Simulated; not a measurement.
# Zr3TiO8: the cell at several levels of theory

Cell and atoms of Zr3TiO8, tetragonal host are relaxed in turn with PBE, r2SCAN and PBEsol. This is a trial cell built on a prototype, not taken from a measured structure, and it needn't be the compound's ground state.

The runs shown are made with an electronic-structure code. PAW datasets, plane waves, zero pressure. Spin-unpolarised throughout. Whether this structure exists isn't addressed.

### Step 1. The system as given

This is the cell as the run starts from it, not yet at rest; its lengths are not the crystal's.

Space group Pmm2 (No. 25), orthorhombic; conventional cell a = 3.522 Å, b = 7.043 Å, c = 5.119 Å, 10.58 Å³ an atom. Around Ti lie 4 O at 2.03 Å; around Zr lie 4 O at 2.03 Å; around O lie 1 Ti at 2.03 Å and 1 Zr at 2.03 Å; around O lie 2 Zr at 2.03 Å; around O lie 2 Ti at 2.03 Å.

Coordinates:

```xyz
12
Lattice="3.5216 0.0000 0.0000 0.0000 7.0433 0.0000 0.0000 0.0000 5.1190" Properties=species:S:1:pos:R:3 pbc="T T T"
Ti    1.7608    0.0000    2.5595
Zr    0.0000    5.2824    0.0000
O     1.7608    5.2824    1.5500
O     0.0000    0.0000    1.0095
O     0.0000    0.0000    3.5690
O     1.7608    5.2824    4.1095
Zr    1.7608    3.5216    2.5595
Zr    0.0000    1.7608    0.0000
O     1.7608    1.7608    1.5500
O     0.0000    3.5216    1.0095
O     0.0000    3.5216    3.5690
O     1.7608    1.7608    4.1095
```

### Step 2. PBE: cell and atoms

input.yaml reads:

```yaml
crystal:
  lattice:
    - [3.5216305, 0.0, 0.0]
    - [0.0, 7.04326099, 0.0]
    - [0.0, 0.0, 5.11896717]
  atoms:
    - { symbol: Ti, position: [0.5, 0.0, 0.5] }
    - { symbol: Zr, position: [0.0, 0.75, 0.0] }
    - { symbol: O, position: [0.5, 0.75, 0.30279212] }
    - { symbol: O, position: [0.0, 0.0, 0.19720788] }
    - { symbol: O, position: [0.0, 0.0, 0.69720788] }
    - { symbol: O, position: [0.5, 0.75, 0.80279212] }
    - { symbol: Zr, position: [0.5, 0.5, 0.5] }
    - { symbol: Zr, position: [0.0, 0.25, 0.0] }
    - { symbol: O, position: [0.5, 0.25, 0.30279212] }
    - { symbol: O, position: [0.0, 0.5, 0.19720788] }
    - { symbol: O, position: [0.0, 0.5, 0.69720788] }
    - { symbol: O, position: [0.5, 0.25, 0.80279212] }
kpoints:
  mp_grid: { grid: [6, 4, 4] }
hamiltonian:
  xc: pbe
scf:
  occupations: { method: fermi_dirac, width: 0.02 }
relax:
  f_tol: 0.005
  cell: {}
```

The log of the run:

```text
Engine: dft, x86_64-unknown-linux-gnu
Pseudopotentials: kind: paw
Pseudopotential: Ti, paw, valence charge 12, recommended cutoff 420 eV (normal), Ti.paw
Pseudopotential: Zr, paw, valence charge 12, recommended cutoff 420 eV (normal), Zr.paw
Pseudopotential: O, paw, valence charge 6, recommended cutoff 420 eV (normal), O.paw
Functional definition: PBE
  parameter kappa = 0.804
  parameter beta = 0.06672455060314922
  exchange = pbe_x(kappa = kappa, mu = beta*pi^2/3)
  correlation = pbe_c(beta = beta)
Crystal: 12 atoms, lattice volume = 126.970 Å³
Basis set: ecut = 420 eV, 2501 PW (Γ), exchange–correlation on 48×96×72 points (8 copies of the dense FFT grid, shifted against one another)
Bands: 60, of which v1, the nominal top of the filled ones, is band 48 counted from 1 (47 counted from 0)
Symmetry: 4 space group operations
Space group: Pmm2 (ITA 25), of the structure as read, at distance tolerance 5.0e-5 Å
k-points: 36 of 96 (time reversal used)
Non-local potential: Ti, projectors of the file, l = 0: 3, l = 1: 2, l = 2: 3, l = 3: 1
Non-local potential: Zr, projectors of the file, l = 0: 3, l = 1: 2, l = 2: 2, l = 3: 2
Non-local potential: O, projectors of the file, l = 0: 2, l = 1: 2, l = 2: 1
PAW form: soft (Blöchl's): semilocal exchange-correlation on the pseudo side does not see the compensation charge
PAW one-centre angular grid: Ti, 590 points (default); XC on 64 Gauss nodes
PAW one-centre angular grid: Zr, 590 points (default); XC on 64 Gauss nodes
PAW one-centre angular grid: O, 110 points (default); XC on 64 Gauss nodes
Initial density: superposition of atomic densities (neutral atoms: chi_scale 0, normalization atom), corrected by the library's trained network
Initial wavefunctions: pseudopotential atomic-orbital guess
Functional: x = pbe(κ = 0.804, μ = 0.2195149727645171), c = pbe(β = 0.06672455060314922)
SCF iter   1: F=—  HF=-19609.189854 eV  |F-HF|=—  |Δ(HF+E_count)|=         —  Δρ=4.36e-3  dr2=1.66e-2  ethr=1.77e-3  ⟨swp⟩=5.6  Hψ=8201  notcnv=0  defer=36
preconditioner: auto → Resta (q_TF=auto, 2.604 Å⁻¹)  ε∞=5.0  [insulator: Δε(μ)=2.360 eV  Ē_g=14.899 eV  σ=0.020 eV  W_gap=1.00  n_scr=38 (ndim 8)  ℏωp=29.8 eV  f_vac=0.016  D(μ)=0.00/eV (n_scr^D=0)  ε∞_Penn≈5.0]
SCF iter   2: F=—  HF=-19609.189517 eV  |F-HF|=—  |Δ(HF+E_count)|=   3.36e-4  Δρ=2.84e-3  dr2=6.98e-3  ethr=1.73e-5  ⟨swp⟩=2.1  Hψ=4339  notcnv=0  defer=248
SCF iter   3: F=—  HF=-19609.189398 eV  |F-HF|=—  |Δ(HF+E_count)|=   1.19e-4  Δρ=1.45e-3  dr2=1.45e-3  ethr=7.27e-6  ⟨swp⟩=2.0  Hψ=2900  notcnv=0  defer=248
SCF iter   4: F=—  HF=-19609.189846 eV  |F-HF|=—  |Δ(HF+E_count)|=   4.48e-4  Δρ=5.82e-4  dr2=3.13e-4  ethr=1.51e-6  ⟨swp⟩=2.4  Hψ=2903  notcnv=0  defer=248
SCF iter   5: F=—  HF=-19609.189547 eV  |F-HF|=—  |Δ(HF+E_count)|=   2.98e-4  Δρ=1.40e-4  dr2=3.25e-5  ethr=3.26e-7  ⟨swp⟩=2.0  Hψ=2773  notcnv=0  defer=248
SCF iter   6: F=—  HF=-19609.189449 eV  |F-HF|=—  |Δ(HF+E_count)|=   9.86e-5  Δρ=5.25e-5  dr2=4.43e-6  ethr=3.38e-8  ⟨swp⟩=2.0  Hψ=3441  notcnv=0  defer=248
SCF iter   7: F=—  HF=-19609.189449 eV  |F-HF|=—  |Δ(HF+E_count)|=   5.23e-7  Δρ=2.16e-5  dr2=6.51e-7  ethr=4.61e-9  ⟨swp⟩=2.0  Hψ=2914  notcnv=0  defer=248
SCF iter   8: F=—  HF=-19609.189450 eV  |F-HF|=—  |Δ(HF+E_count)|=   3.38e-7  Δρ=1.18e-5  dr2=1.71e-7  ethr=6.78e-10  ⟨swp⟩=2.0  Hψ=2917  notcnv=0  defer=248
SCF iter   9: F=-19609.189450 eV  HF=-19609.189450 eV  |F-HF|=3.51e-9  |Δ(HF+E_count)|=   1.36e-8  Δρ=4.60e-6  dr2=2.26e-8  ethr=1.04e-10  ⟨swp⟩=4.0  Hψ=6659  notcnv=0
SCF 1 converged in 9 iterations: F = -19609.189450 eV  dr2 = 2.26e-8
relax step   1: F+E_penalty+E_count = -19609.18944961 eV  Δ(F+E_penalty+E_count) = +0.000e0 eV  max|allowed force component| = 1.778e0 eV/Å  Δτ_max = 0.0000 Å  P = +11.530 GPa  Ω = 126.970 Å³  (9 SCF iters, dr2 threshold 1.00e-7 eV, accepted)
[... from here on, the SCF cycles and remarks between the steps are left out ...]
relax step   2: F+E_penalty+E_count = -19609.61439357 eV  Δ(F+E_penalty+E_count) = -4.249e-1 eV  max|allowed force component| = 8.784e-1 eV/Å  Δτ_max = 0.1223 Å  P = -2.284 GPa  Ω = 133.724 Å³  energy of the carried Pulay correction = -3.316e-2 eV  (9 SCF iters, dr2 threshold 1.20e-6 eV, accepted)
relax step   3: F+E_penalty+E_count = -19609.67443760 eV  Δ(F+E_penalty+E_count) = -6.004e-2 eV  max|allowed force component| = 5.649e-1 eV/Å  Δτ_max = 0.0454 Å  P = -0.977 GPa  Ω = 133.357 Å³  energy of the carried Pulay correction = -3.140e-2 eV  (6 SCF iters, dr2 threshold 1.20e-6 eV, accepted)
relax step   4: F+E_penalty+E_count = -19609.72882192 eV  Δ(F+E_penalty+E_count) = -5.438e-2 eV  max|allowed force component| = 2.462e-1 eV/Å  Δτ_max = 0.0786 Å  P = +0.879 GPa  Ω = 133.196 Å³  energy of the carried Pulay correction = -3.063e-2 eV  (7 SCF iters, dr2 threshold 1.20e-6 eV, accepted)
relax step   5: F+E_penalty+E_count = -19609.74162233 eV  Δ(F+E_penalty+E_count) = -1.280e-2 eV  max|allowed force component| = 1.068e-1 eV/Å  Δτ_max = 0.0421 Å  P = +0.280 GPa  Ω = 134.348 Å³  energy of the carried Pulay correction = -3.614e-2 eV  (7 SCF iters, dr2 threshold 1.20e-6 eV, accepted)
relax step   6: F+E_penalty+E_count = -19609.73259991 eV  Δ(F+E_penalty+E_count) = +9.022e-3 eV  max|allowed force component| = 4.073e-1 eV/Å  Δτ_max = 0.0416 Å  P = -0.362 GPa  Ω = 134.851 Å³  energy of the carried Pulay correction = -3.852e-2 eV  (8 SCF iters, dr2 threshold 7.13e-7 eV, rejected (line search))
relax step   7: F+E_penalty+E_count = -19609.74441822 eV  Δ(F+E_penalty+E_count) = -2.796e-3 eV  max|allowed force component| = 5.353e-2 eV/Å  Δτ_max = 0.0208 Å  P = +0.134 GPa  Ω = 134.560 Å³  energy of the carried Pulay correction = -3.714e-2 eV  (12 SCF iters, accepted)
relax step   8: F+E_penalty+E_count = -19609.74455511 eV  Δ(F+E_penalty+E_count) = -1.369e-4 eV  max|allowed force component| = 8.814e-3 eV/Å  Δτ_max = 0.0201 Å  P = +0.010 GPa  Ω = 134.794 Å³  energy of the carried Pulay correction = -3.825e-2 eV  (7 SCF iters, dr2 threshold 2.14e-7 eV, accepted)
relax step   9: F+E_penalty+E_count = -19609.74452778 eV  Δ(F+E_penalty+E_count) = +2.733e-5 eV  max|allowed force component| = 2.240e-3 eV/Å  Δτ_max = 0.0014 Å  P = +0.002 GPa  Ω = 134.803 Å³  energy of the carried Pulay correction = -3.830e-2 eV  (6 SCF iters, dr2 threshold 4.86e-9 eV, accepted)
relax step  10: F+E_penalty+E_count = -19609.80042032 eV  Δ(F+E_penalty+E_count) = -5.589e-2 eV  max|allowed force component| = 3.794e-3 eV/Å  Δτ_max = 0.0000 Å  P = +0.656 GPa  Ω = 134.803 Å³  stress off target by 8.93e-1 GPa  SCF on the basis re-selected at this cell (its energy is not comparable with the rows above)  (9 SCF iters)
relax step  11: F+E_penalty+E_count = -19609.79865275 eV  Δ(F+E_penalty+E_count) = +1.768e-3 eV  max|allowed force component| = 3.341e-2 eV/Å  Δτ_max = 0.0094 Å  P = -0.103 GPa  Ω = 135.533 Å³  energy of the carried Pulay correction = -3.460e-3 eV  (6 SCF iters, dr2 threshold 1.20e-6 eV, accepted)
relax step  12: F+E_penalty+E_count = -19609.79861062 eV  Δ(F+E_penalty+E_count) = +4.213e-5 eV  max|allowed force component| = 2.548e-2 eV/Å  Δτ_max = 0.0040 Å  P = -0.079 GPa  Ω = 135.541 Å³  energy of the carried Pulay correction = -3.496e-3 eV  (6 SCF iters, dr2 threshold 8.48e-8 eV, rejected (line search))
relax step  13: F+E_penalty+E_count = -19609.79881118 eV  Δ(F+E_penalty+E_count) = -1.584e-4 eV  max|allowed force component| = 1.396e-2 eV/Å  Δτ_max = 0.0020 Å  P = -0.013 GPa  Ω = 135.522 Å³  energy of the carried Pulay correction = -3.407e-3 eV  (9 SCF iters, accepted)
relax step  14: F+E_penalty+E_count = -19609.79888134 eV  Δ(F+E_penalty+E_count) = -7.016e-5 eV  max|allowed force component| = 8.208e-3 eV/Å  Δτ_max = 0.0008 Å  P = +0.007 GPa  Ω = 135.512 Å³  energy of the carried Pulay correction = -3.359e-3 eV  (6 SCF iters, dr2 threshold 1.22e-8 eV, accepted)
relax step  15: F+E_penalty+E_count = -19609.79885278 eV  Δ(F+E_penalty+E_count) = +2.856e-5 eV  max|allowed force component| = 2.878e-3 eV/Å  Δτ_max = 0.0011 Å  P = +0.000 GPa  Ω = 135.520 Å³  energy of the carried Pulay correction = -3.400e-3 eV  (7 SCF iters, dr2 threshold 4.21e-9 eV, accepted)
relax step  16: F+E_penalty+E_count = -19609.80212331 eV  Δ(F+E_penalty+E_count) = -3.271e-3 eV  max|allowed force component| = 2.869e-3 eV/Å  Δτ_max = 0.0000 Å  P = +0.018 GPa  Ω = 135.520 Å³  stress off target by 3.42e-2 GPa  SCF on the basis re-selected at this cell (its energy is not comparable with the rows above)  (6 SCF iters)
basis re-selected at this cell: Δ(F+E_penalty+E_count) = -3.271e-3 eV, ΔP = +0.017 GPa vs the last step (what re-selecting the basis moved, of the pressure what is left beyond the Pulay correction that the steps carried, after the strain that the cell walked since its last selection, with what the two solves' SCF thresholds leave and, on support functions, any second-order correction that the steps lacked; it is no measure of the basis error at this ecutwfc). This SCF's stress stands 3.42e-2 GPa from its target on what of the cell is left free (relax.cell.stress_tol is 5.00e-2 GPa) and its largest allowed force component is 2.87e-3 eV/Å (relax.f_tol is 5.00e-3 eV/Å): within both
SCF converged after 6 iterations
Free energy (F): -19609.802123 eV
Harris-Foulkes:  -19609.802123 eV  (|F-HF|=1.09e-10)
Internal energy: -19609.802123 eV  (E = F + TS)
E sigma→0 (E₀):  -19609.802123 eV
Fermi energy:    11.806823 eV
--- Per-component energies (eV) ---
  E_band       = -434.587560
  E_kinetic    = 2681.080930
  E_local      = -5087.147783  (includes V_loc(G=0)·N_el)
  E_nonlocal   = 613.806714
  E_hartree    = 1751.640149
  E_xc         = -1180.412320
  E_vxc        = -1457.938904  (∫ρ·V_xc dr)
  E_paw        = -11167.420006  (= ΣΔE_a)
  E_vpaw       = -687.689292  (= ΣTr[D̂ρ^β])
  E_aug_tail   = 0.020148  (compensation charges beyond the density's cutoff)
  E_ewald      = -7221.369955
  E_smearing   = -0.000000  (= −TS)
  E_closure    = 0.000000  (closes the sum)
  Σ components = -19609.802123   (vs F -19609.802123, Δ=0.00e0)
--- Forces (eV/Å), atoms counted from 1 ---
  atom   1  Ti     0.00000000     0.00000000     0.00286900
  atom   2  Zr    -0.00000000     0.00045591     0.00126174
  atom   3  O     -0.00000000    -0.00172672     0.00000083
  atom   4  O      0.00000000     0.00000000    -0.00077025
  atom   5  O      0.00000000     0.00000000    -0.00017881
  atom   6  O      0.00000000    -0.00070194    -0.00010193
  atom   7  Zr     0.00000000     0.00000000    -0.00262134
  atom   8  Zr    -0.00000000    -0.00045591     0.00126174
  atom   9  O     -0.00000000     0.00172672     0.00000083
  atom  10  O      0.00000000     0.00000000    -0.00005347
  atom  11  O      0.00000000     0.00000000    -0.00157075
  atom  12  O      0.00000000     0.00070194    -0.00010193
  max |Σ_I F_I| component: 4.36e-6 eV/Å
--- Stress (GPa, compression-positive) ---
        0.006658       0.000000       0.000000
        0.000000       0.012106       0.000000
        0.000000       0.000000       0.034230
  P = ⅓ Tr σ = 0.0177 GPa (0.177 kbar)
--- Band table (eV; the first three rows and the last of 36) ---
  k-point 0: bands = ["-46.2470", "-37.3516", "-37.0336", "-37.0156", "-22.5254", "-22.4740", "-22.3686", "-15.6964", "-15.5608", "-15.4886", "-15.3258", "-15.2193", "-15.1798", "-15.0349", "-15.0216", "-15.0095", "-7.2502", "-6.2016", "-6.1417", "-5.8498", "-5.6697", "-5.5510", "-5.5192", "-5.1423", "5.6205", "5.7777", "5.8507", "6.0095", "6.1911", "6.3408", "7.2948", "7.3757", "7.3873", "7.4329", "7.8984", "8.0048", "8.1319", "8.2896", "8.6941", "8.7550", "8.8175", "9.0219", "9.0486", "9.8322", "10.0517", "10.1853", "10.2405", "10.3084", "13.2614", "13.4764", "14.3947", "14.5761", "14.7928", "15.2835", "15.2906", "15.5044", "15.5476", "15.7846", "15.9308", "16.7523"]
[... 3 lines left out ...]
--- Relaxed structure (14 steps of the walk, 12 accepted, 2 SCFs on fresh bases) ---
  F+E_penalty+E_count = -19609.80212331 eV   max|allowed force component| = 2.869e-3 eV/Å   (the final SCF, on the basis selected at the relaxed cell)
  cell:  # Å, volume = 135.5201 Å³
    - [3.5670203199072077, 0.0, 0.0]
    - [0.0, 7.150899463725539, 0.0]
    - [0.0, 0.0, 5.312970311404463]
  atoms:
    - { symbol: Ti, position: [0.5, 2.2063971732728446e-19, 0.4903049111283651] }
    - { symbol: Zr, position: [-3.133200271782783e-36, 0.7486665405678391, 0.0010874405560040272] }
    - { symbol: O, position: [0.5, 0.7622087135397461, 0.32438220153988406] }
    - { symbol: O, position: [2.8483638834388948e-37, 2.2063971732728446e-19, 0.16522234352970108] }
    - { symbol: O, position: [2.8483638834388948e-37, 2.2063971732728446e-19, 0.6485091205481759] }
    - { symbol: O, position: [0.5, 0.7481743134043933, 0.8134256304223217] }
    - { symbol: Zr, position: [0.5, 0.5, 0.5095211150068488] }
    - { symbol: Zr, position: [-3.133200271782783e-36, 0.2513334594321606, 0.0010874405560040272] }
    - { symbol: O, position: [0.5, 0.2377912864602537, 0.32438220153988406] }
    - { symbol: O, position: [2.8483638834388948e-37, 0.5, 0.20650493398994174] }
    - { symbol: O, position: [2.8483638834388948e-37, 0.5, 0.7021470307605472] }
    - { symbol: O, position: [0.5, 0.25182568659560667, 0.8134256304223217] }
```

Wall time 75 s (1 × NVIDIA H100 80GB HBM3 with 2 threads of AMD EPYC 7R13 (Zen 3), shared host); peak host memory 1.3 GiB.

The path of the relaxation:

```
step  energy change (meV/atom)  largest force (eV/Å)  pressure (GPa)  volume (Å³/atom)
   1                       0.0                1.7782           11.53            10.581
   2                     -35.4                0.8784           -2.28            11.144
   3                     -40.4                0.5649           -0.98            11.113
   4                     -44.9                0.2462            0.88            11.100
   5                     -46.0                0.1068            0.28            11.196
  6*                     -45.3                0.4073           -0.36            11.238
   7                     -46.2                0.0535            0.13            11.213
   8                     -46.3                0.0088            0.01            11.233
   9                     -46.3                0.0022            0.00            11.234
  10                     -50.9                0.0038            0.66            11.234
  11                     -50.8                0.0334           -0.10            11.294
 12*                     -50.8                0.0255           -0.08            11.295
  13                     -50.8                0.0140           -0.01            11.294
  14                     -50.8                0.0082            0.01            11.293
  15                     -50.8                0.0029            0.00            11.293
  16                     -51.1                0.0029            0.02            11.293
```

A star marks a trial step that the optimiser took back.

Steps 10, 16 solve the same cell on a plane-wave basis chosen anew, so the energy can jump there without a move.

The table lists every geometry solved, with passes on a fresh basis, whose energies don't compare exactly with the rows above.

|  | before | after | change |
| --- | --- | --- | --- |
| a (Å) | 3.522 | 3.567 | +1.29 % |
| b (Å) | 7.043 | 7.151 | +1.53 % |
| c (Å) | 5.119 | 5.313 | +3.79 % |
| volume (Å³/atom) | 10.581 | 11.293 | +6.73 % |
| shortest distance (Å) | 2.030 | 1.915 | -5.63 % |
| space group | Pmm2 | Pmm2 | same |

(Part 1 of 3 ends here.)
